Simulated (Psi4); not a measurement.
# U-r2SCAN/def2-SVPD run of CH2GeN (SMILES N#[C][GeH2])

What is the vertical electron affinity of CH2GeN at U-r2SCAN/def2-SVPD? 

The results are computed with Psi4 1.11.

## Step 1: The structure to begin with

CH2GeN: 5 atoms, total charge 0, spin state doublet. As SMILES, `N#[C][GeH2]`. The coordinates come from a PBE0-D4/def2-TZVP relaxation.

Bond lengths: N1–C2 1.154 Å, C2–Ge3 1.912 Å, Ge3–H4 1.534 Å, Ge3–H5 1.534 Å. Angles: N1–C2–Ge3 175.5°, C2–Ge3–H4 108.2°, C2–Ge3–H5 108.2°, H4–Ge3–H5 114.7°.

## Step 2: Energy and gradient at U-r2SCAN/def2-SVPD

Input file calc.dat:

```
memory 2.2 GB

molecule {
  0 2
  N      1.590700    -1.029300     1.293200
  C      0.838400    -0.535900     0.570400
  Ge    -0.315900     0.241400    -0.740100
  H     -1.658900    -0.498000    -0.695900
  H     -0.404300     1.748400    -0.468900
  units angstrom
  symmetry c1
  no_reorient
  no_com
}

set basis def2-SVPD
set reference uks
set puream true
set e_convergence 1e-09
set d_convergence 1e-08
set scf_type pk
set dft_radial_points 99
set dft_spherical_points 590
set maxiter 100

result, w = gradient("r2scan", return_wfn=True)
oeprop(w, "DIPOLE", "WIBERG_LOWDIN_INDICES", "MULLIKEN_CHARGES")
```

Launch:

```bash
$ psi4 calc.dat calc.out -n 1
```

calc.out:

```text
Psi4 1.11 release

gradient() will perform analytic gradient computation.

   => Loading Basis Set <=

    Name: DEF2-SVPD
    Role: ORBITAL
    Keyword: BASIS

         ---------------------------------------------------------
                                   SCF
                              UKS Reference
                        1 Threads,   2098 MiB Core
         ---------------------------------------------------------

  ==> Geometry <==

    Molecular point group: c1
    Full point group: C1

    Geometry (in Angstrom), charge = 0, multiplicity = 2:

       Center              X                  Y                   Z               Mass
    ------------   -----------------  -----------------  -----------------  -----------------
         N            1.590700000000    -1.029300000000     1.293200000000    14.003074004430
         C            0.838400000000    -0.535900000000     0.570400000000    12.000000000000
         GE          -0.315900000000     0.241400000000    -0.740100000000    73.921177761000
         H           -1.658900000000    -0.498000000000    -0.695900000000     1.007825032230
         H           -0.404300000000     1.748400000000    -0.468900000000     1.007825032230

  Running in c1 symmetry.

  Rotational constants: A =      1.44589  B =      0.12013  C =      0.11605 [cm^-1]
  Rotational constants: A =  43346.77307  B =   3601.50437  C =   3478.97060 [MHz]
  Nuclear repulsion =  137.584871191227109

  Charge       = 0
  Multiplicity = 2
  Electrons    = 47
  Nalpha       = 24
  Nbeta        = 23

  ==> Algorithm <==

  SCF Algorithm Type is PK.
  DIIS enabled.
  MOM disabled.
  Fractional occupation disabled.
  Guess Type is SAD.
  Energy threshold   = 1.00e-09
  Density threshold  = 1.00e-08
  Integral threshold = 1.00e-12

  ==> Primary Basis <==

  Basis Set: DEF2-SVPD
    Blend: DEF2-SVPD
    Number of shells: 38
    Number of basis functions: 94
    Number of Cartesian functions: 102
    Spherical Harmonics?: true
    Max angular momentum: 2

  ==> DFT Potential <==

   => LibXC <=

    Version 7.1.2

   => Composite Functional: R2SCAN <=

    r2SCAN Meta-GGA XC Functional  (0.1021/acs.jpclett.0c02405)

    Deriv               =              1
    GGA                 =           TRUE
    Meta                =           TRUE

    Exchange Hybrid     =          FALSE
    MP2 Hybrid          =          FALSE

   => Exchange Functionals <=

    1.0000   XC_MGGA_X_R2SCAN

   => Correlation Functionals <=

    1.0000   XC_MGGA_C_R2SCAN

   => LibXC Density Thresholds  <==

    XC_MGGA_C_R2SCAN:  1.00E-15
    XC_MGGA_X_R2SCAN:  1.00E-11

   => Molecular Quadrature <=

    Radial Scheme          =       TREUTLER
    Pruning Scheme         =           NONE
    Nuclear Scheme         =       TREUTLER

    Blocking Scheme        =         OCTREE
    BS radius alpha        =              1
    Pruning alpha          =              1
    Radial Points          =             99
    Spherical Points       =            590
    Total Points           =         281517
    Total Blocks           =           2110
    Max Points             =            256
    Max Functions          =             93
    Weights Tolerance      =       1.00E-15

  ==> Integral Setup <==

  Using in-core PK algorithm.
   Calculation information:
      Number of atoms:                   5
      Number of AO shells:              38
      Number of primitives:             72
      Number of atomic orbitals:       102
      Number of basis functions:        94

      Integral cutoff                 1.00e-12
      Number of threads:                 1

  Performing in-core PK
  Using 19940690 doubles for integral storage.
  We computed 261733 shell quartets total.
  Whereas there are 274911 unique shell quartets.

  ==> DiskJK: Disk-Based J/K Matrices <==

    J tasked:                  Yes
    K tasked:                   No
    wK tasked:                  No
    Memory [MiB]:              595
    Schwarz Cutoff:          1E-12

  Cached 50.0% of DFT collocation blocks in 0.785 [GiB].

  Minimum eigenvalue in the overlap matrix is 3.6378227073E-04.
  Reciprocal condition number of the overlap matrix is 5.7284997261E-05.
    Using symmetric orthogonalization.

  ==> Pre-Iterations <==

  SCF Guess: Superposition of Atomic Densities via on-the-fly atomic UHF (no occupation information).

   -------------------------
    Irrep   Nso     Nmo
   -------------------------
     A         94      94
   -------------------------
    Total      94      94
   -------------------------

  ==> Iterations <==

                        Total Energy        Delta E     RMS |[F,P]|

   @UKS iter SAD: -2167.15298976442728   -2.16715e+03   0.00000e+00
   @UKS iter   1: -2169.16997482645684   -2.01699e+00   2.62791e-02 DIIS/ADIIS
   @UKS iter   2: -2165.18948075624348    3.98049e+00   6.13223e-02 DIIS/ADIIS
   @UKS iter   3: -2170.51203241462326   -5.32255e+00   7.00239e-03 DIIS/ADIIS
   @UKS iter   4: -2170.57441491077770   -6.23825e-02   2.73476e-03 DIIS/ADIIS
   @UKS iter   5: -2170.60302302052469   -2.86081e-02   1.16150e-03 DIIS/ADIIS
   @UKS iter   6: -2170.60815976865479   -5.13675e-03   2.40256e-04 DIIS/ADIIS
   @UKS iter   7: -2170.60839730220914   -2.37534e-04   2.13064e-05 DIIS
   @UKS iter   8: -2170.60840215877352   -4.85656e-06   9.45220e-06 DIIS
   @UKS iter   9: -2170.60840403664133   -1.87787e-06   4.79842e-06 DIIS
   @UKS iter  10: -2170.60840459901783   -5.62376e-07   2.00017e-06 DIIS
   @UKS iter  11: -2170.60840467166008   -7.26423e-08   4.85891e-07 DIIS
   @UKS iter  12: -2170.60840467593971   -4.27963e-09   2.19957e-07 DIIS
   @UKS iter  13: -2170.60840467674143   -8.01720e-10   7.99270e-08 DIIS
   @UKS iter  14: -2170.60840467683556   -9.41327e-11   1.88977e-08 DIIS
   @UKS iter  15: -2170.60840467684011   -4.54747e-12   1.40337e-08 DIIS
   @UKS iter  16: -2170.60840467684238   -2.27374e-12   5.58793e-09 DIIS
  Energy and wave function converged.

  ==> Post-Iterations <==

   Electrons on quadrature grid:
      Nalpha   =   23.9999999479 ; deviation = -5.207e-08
      Nbeta    =   22.9999999937 ; deviation = -6.265e-09
      Ntotal   =   46.9999999417 ; deviation = -5.833e-08

   @Spin Contamination Metric:   5.173027842E-03
   @S^2 Expected:                7.500000000E-01
   @S^2 Observed:                7.551730278E-01
   @S   Expected:                5.000000000E-01
   @S   Observed:                5.000000000E-01

    Orbital Energies [Eh]
    ---------------------

    Alpha Occupied:

       1A   -398.159947     2A    -49.623415     3A    -44.126609
       4A    -44.125165     5A    -44.124435     6A    -14.188002
       7A    -10.086762     8A     -6.204352     9A     -4.360067
      10A     -4.357509    11A     -4.354763    12A     -1.171977
      13A     -1.170881    14A     -1.169152    15A     -1.167048
      16A     -1.166884    17A     -0.871055    18A     -0.592679
      19A     -0.427731    20A     -0.375070    21A     -0.344526
      22A     -0.331235    23A     -0.325051    24A     -0.238310

    Alpha Virtual:

      25A     -0.043675    26A     -0.035469    27A     -0.006840
      28A      0.009942    29A      0.046136    30A      0.050711
      31A      0.100138    32A      0.133842    33A      0.136531
      34A      0.148607    35A      0.153552    36A      0.197106
      37A      0.208737    38A      0.224655    39A      0.265298
      40A      0.273021    41A      0.278564    42A      0.288838
      43A      0.300714    44A      0.309161    45A      0.319096
      46A      0.363645    47A      0.379143    48A      0.406151
      49A      0.412732    50A      0.440177    51A      0.481226
      52A      0.482985    53A      0.533599    54A      0.538920
      55A      0.566680    56A      0.625447    57A      0.632855
      58A      0.652006    59A      0.676957    60A      0.699895
      61A      0.718224    62A      0.738547    63A      0.793789
      64A      0.829308    65A      0.884781    66A      0.976628
      67A      0.980027    68A      1.023670    69A      1.137847
      70A      1.194455    71A      1.244098    72A      1.274887
      73A      1.544859    74A      1.638773    75A      1.699198
      76A      1.743328    77A      1.771425    78A      1.796082
      79A      1.805597    80A      1.831526    81A      1.840346
      82A      1.923158    83A      2.057602    84A      2.448255
      85A      2.455816    86A      2.464269    87A      2.531906
      88A      2.555547    89A      2.600550    90A      2.708128
      91A      2.822736    92A      2.940502    93A      2.950372
      94A      3.541010

    Beta Occupied:

       1A   -398.158374     2A    -49.623567     3A    -44.125075
       4A    -44.124650     5A    -44.124174     6A    -14.185075
       7A    -10.087582     8A     -6.203194     9A     -4.357534
      10A     -4.356289    11A     -4.354069    12A     -1.168893
      13A     -1.166445    14A     -1.166023    15A     -1.164142
      16A     -1.163910    17A     -0.866394    18A     -0.573235
      19A     -0.419692    20A     -0.367354    21A     -0.334831
      22A     -0.326695    23A     -0.322075

    Beta Virtual:

      24A     -0.159443    25A     -0.037478    26A     -0.018867
      27A      0.010440    28A      0.021785    29A      0.061840
      30A      0.074961    31A      0.105237    32A      0.145138
      33A      0.150954    34A      0.157026    35A      0.172794
      36A      0.206890    37A      0.229135    38A      0.233307
      39A      0.271610    40A      0.281801    41A      0.284134
      42A      0.304685    43A      0.307786    44A      0.312828
      45A      0.334202    46A      0.367924    47A      0.388388
      48A      0.416648    49A      0.421572    50A      0.449307
      51A      0.490017    52A      0.495018    53A      0.550971
      54A      0.557872    55A      0.577342    56A      0.630767
      57A      0.646060    58A      0.668267    59A      0.689579
      60A      0.704612    61A      0.727583    62A      0.748125
      63A      0.808471    64A      0.837159    65A      0.893207
      66A      0.981734    67A      0.993122    68A      1.032645
      69A      1.141386    70A      1.200278    71A      1.259799
      72A      1.280261    73A      1.552490    74A      1.642502
      75A      1.701765    76A      1.746434    77A      1.771795
      78A      1.795173    79A      1.809309    80A      1.833433
      81A      1.843111    82A      1.928600    83A      2.063384
      84A      2.456995    85A      2.467579    86A      2.470534
      87A      2.536520    88A      2.560663    89A      2.604193
      90A      2.713130    91A      2.827567    92A      2.947727
      93A      2.952412    94A      3.545187

    Final Occupation by Irrep:
              A
    DOCC [    23 ]
    SOCC [     1 ]
    NA   [    24 ]
    NB   [    23 ]

  @UKS Final Energy: -2170.60840467684238

   => Energetics <=

    Nuclear Repulsion Energy =            137.5848711912271085
    One-Electron Energy =               -3293.3319307729734646
    Two-Electron Energy =                1077.0818652420193757
    DFT Exchange-Correlation Energy =     -91.9432103371155591
    Empirical Dispersion Energy =           0.0000000000000000
    VV10 Nonlocal Energy =                  0.0000000000000000
    Total Energy =                      -2170.6084046768423832

  UHF NO Occupations:
  HONO-2 :   22  A 1.9994496
  HONO-1 :   23  A 1.9985683
  HONO-0 :   24  A 1.0000000
  LUNO+0 :   25  A 0.0014317
  LUNO+1 :   26  A 0.0005504
  LUNO+2 :   27  A 0.0002632
  LUNO+3 :   28  A 0.0002462

Computation Completed

Properties will be evaluated at   0.000000,   0.000000,   0.000000 [a0]

Properties computed using the SCF density matrix

 Multipole Moments:

 ------------------------------------------------------------------------------------
     Multipole            Electronic (a.u.)      Nuclear  (a.u.)        Total (a.u.)
 ------------------------------------------------------------------------------------

 L = 1.  Multiply by 2.5417464519 to convert [e a0] to [Debye]
 Dipole X            :         -8.5057407            7.5462433           -0.9594974
 Dipole Y            :          3.3652221           -2.7312212            0.6340009
 Dipole Z            :         22.4132489          -23.3819593           -0.9687104
 Magnitude           :                                                    1.5036596

 ------------------------------------------------------------------------------------

	total time  =         32 seconds =       0.53 minutes

         ------------------------------------------------------------
                                   SCF GRAD
         ------------------------------------------------------------

  ==> Geometry <==

    Molecular point group: c1
    Full point group: C1

    Geometry (in Angstrom), charge = 0, multiplicity = 2:

       Center              X                  Y                   Z               Mass
    ------------   -----------------  -----------------  -----------------  -----------------
         N            1.590700000000    -1.029300000000     1.293200000000    14.003074004430
         C            0.838400000000    -0.535900000000     0.570400000000    12.000000000000
         GE          -0.315900000000     0.241400000000    -0.740100000000    73.921177761000
         H           -1.658900000000    -0.498000000000    -0.695900000000     1.007825032230
         H           -0.404300000000     1.748400000000    -0.468900000000     1.007825032230

  Nuclear repulsion =  137.584871191227109

  ==> Basis Set <==

  Basis Set: DEF2-SVPD
    Blend: DEF2-SVPD
    Number of shells: 38
    Number of basis functions: 94
    Number of Cartesian functions: 102
    Spherical Harmonics?: true
    Max angular momentum: 2

  ==> DirectJKGrad: Integral-Direct SCF Gradients <==

    Gradient:                    1
    J tasked:                  Yes
    K tasked:                   No
    wK tasked:                  No
    Integrals threads:           1
    Schwarz Cutoff:          1E-12

  ==> DFT Potential <==

   => LibXC <=

    Version 7.1.2

   => Composite Functional: R2SCAN <=

    r2SCAN Meta-GGA XC Functional  (0.1021/acs.jpclett.0c02405)

    Deriv               =              1
    GGA                 =           TRUE
    Meta                =           TRUE

    Exchange Hybrid     =          FALSE
    MP2 Hybrid          =          FALSE

   => Exchange Functionals <=

    1.0000   XC_MGGA_X_R2SCAN

   => Correlation Functionals <=

    1.0000   XC_MGGA_C_R2SCAN

   => LibXC Density Thresholds  <==

    XC_MGGA_C_R2SCAN:  1.00E-15
    XC_MGGA_X_R2SCAN:  1.00E-11

   => Molecular Quadrature <=

    Radial Scheme          =       TREUTLER
    Pruning Scheme         =           NONE
    Nuclear Scheme         =       TREUTLER

    Blocking Scheme        =         OCTREE
    BS radius alpha        =              1
    Pruning alpha          =              1
    Radial Points          =             99
    Spherical Points       =            590
    Total Points           =         281517
    Total Blocks           =           2110
    Max Points             =            256
    Max Functions          =             93
    Weights Tolerance      =       1.00E-15

  -Total Gradient:
     Atom            X                  Y                   Z
    ------   -----------------  -----------------  -----------------
       1       -0.019483733935     0.012764359472    -0.018584642125
       2        0.019791487519    -0.012965331714     0.018831029502
       3        0.000326865482    -0.000158224696    -0.000292028316
       4       -0.000613935750    -0.000360411950     0.000014323831
       5       -0.000025009073     0.000713086983     0.000119418777

	total time  =          5 seconds =       0.08 minutes

Properties will be evaluated at   0.000000,   0.000000,   0.000000 [a0]
OEProp: No title given, name of density matrix used for the following properties is 'SCF alpha density'

 Multipole Moments:

 ------------------------------------------------------------------------------------
     Multipole            Electronic (a.u.)      Nuclear  (a.u.)        Total (a.u.)
 ------------------------------------------------------------------------------------

 L = 1.  Multiply by 2.5417464519 to convert [e a0] to [Debye]
 Dipole X            :         -8.5057407            7.5462433           -0.9594974
 Dipole Y            :          3.3652221           -2.7312212            0.6340009
 Dipole Z            :         22.4132489          -23.3819593           -0.9687104
 Magnitude           :                                                    1.5036596

 ------------------------------------------------------------------------------------
  Mulliken Charges: (a.u.)
   Center  Symbol    Alpha    Beta     Spin     Total
       1     N     3.60555  3.49684  0.10871 -0.10240
       2     C     2.99872  3.04171 -0.04299 -0.04043
       3    GE    16.41644 15.51573  0.90072  0.06783
       4     H     0.48964  0.47286  0.01678  0.03750
       5     H     0.48965  0.47285  0.01679  0.03750

   Total alpha = 24.00000, Total beta = 23.00000, Total charge =  0.00000

  Wiberg Bond Indices using Orthogonal Lowdin Orbitals:

  Total Bond Index:
  Irrep: 1 Size: 5 x 5

                 1                   2                   3                   4                   5

    1     0.00000000000000     3.43153737702502     0.35476087356588     0.02383658613478     0.02383391049239
    2     3.43153737702502     0.00000000000000     1.32342417145672     0.17051173358178     0.17048388239436
    3     0.35476087356588     1.32342417145672     0.00000000000000     1.05797782302957     1.05798002685141
    4     0.02383658613478     0.17051173358178     1.05797782302957     0.00000000000000     0.12830017527426
    5     0.02383391049239     0.17048388239436     1.05798002685141     0.12830017527426     0.00000000000000

  Alpha Contribution:
  Irrep: 1 Size: 5 x 5

                 1                   2                   3                   4                   5

    1     0.00000000000000     1.72187615738653     0.17293904524616     0.01224366887748     0.01224266811747
    2     1.72187615738653     0.00000000000000     0.73796531955538     0.09378382322293     0.09376997781003
    3     0.17293904524616     0.73796531955538     0.00000000000000     0.57821392108681     0.57821604891719
    4     0.01224366887748     0.09378382322293     0.57821392108681     0.00000000000000     0.06712524442842
    5     0.01224266811747     0.09376997781003     0.57821604891719     0.06712524442842     0.00000000000000

  Beta Contribution:
  Irrep: 1 Size: 5 x 5

                 1                   2                   3                   4                   5

    1     0.00000000000000     1.70966121963849     0.18182182831972     0.01159291725730     0.01159124237492
    2     1.70966121963849     0.00000000000000     0.58545885190134     0.07672791035885     0.07671390458434
    3     0.18182182831972     0.58545885190134     0.00000000000000     0.47976390194276     0.47976397793422
    4     0.01159291725730     0.07672791035885     0.47976390194276     0.00000000000000     0.06117493084584
    5     0.01159124237492     0.07671390458434     0.47976397793422     0.06117493084584     0.00000000000000

  Atomic Valences:

 #  #
 Irrep: 1
      1:    3.833968747218070
      2:    5.095957164457889
      3:    3.794142894903581
      4:    1.380626318020384
      5:    1.380597995012426

    Psi4 run time: 0:00:37.01
```

Wall time 38 s (1 thread of Intel Xeon 6975P-C (Granite Rapids), shared host); peak memory 1.2 GiB.

[end of part 1 of 2]
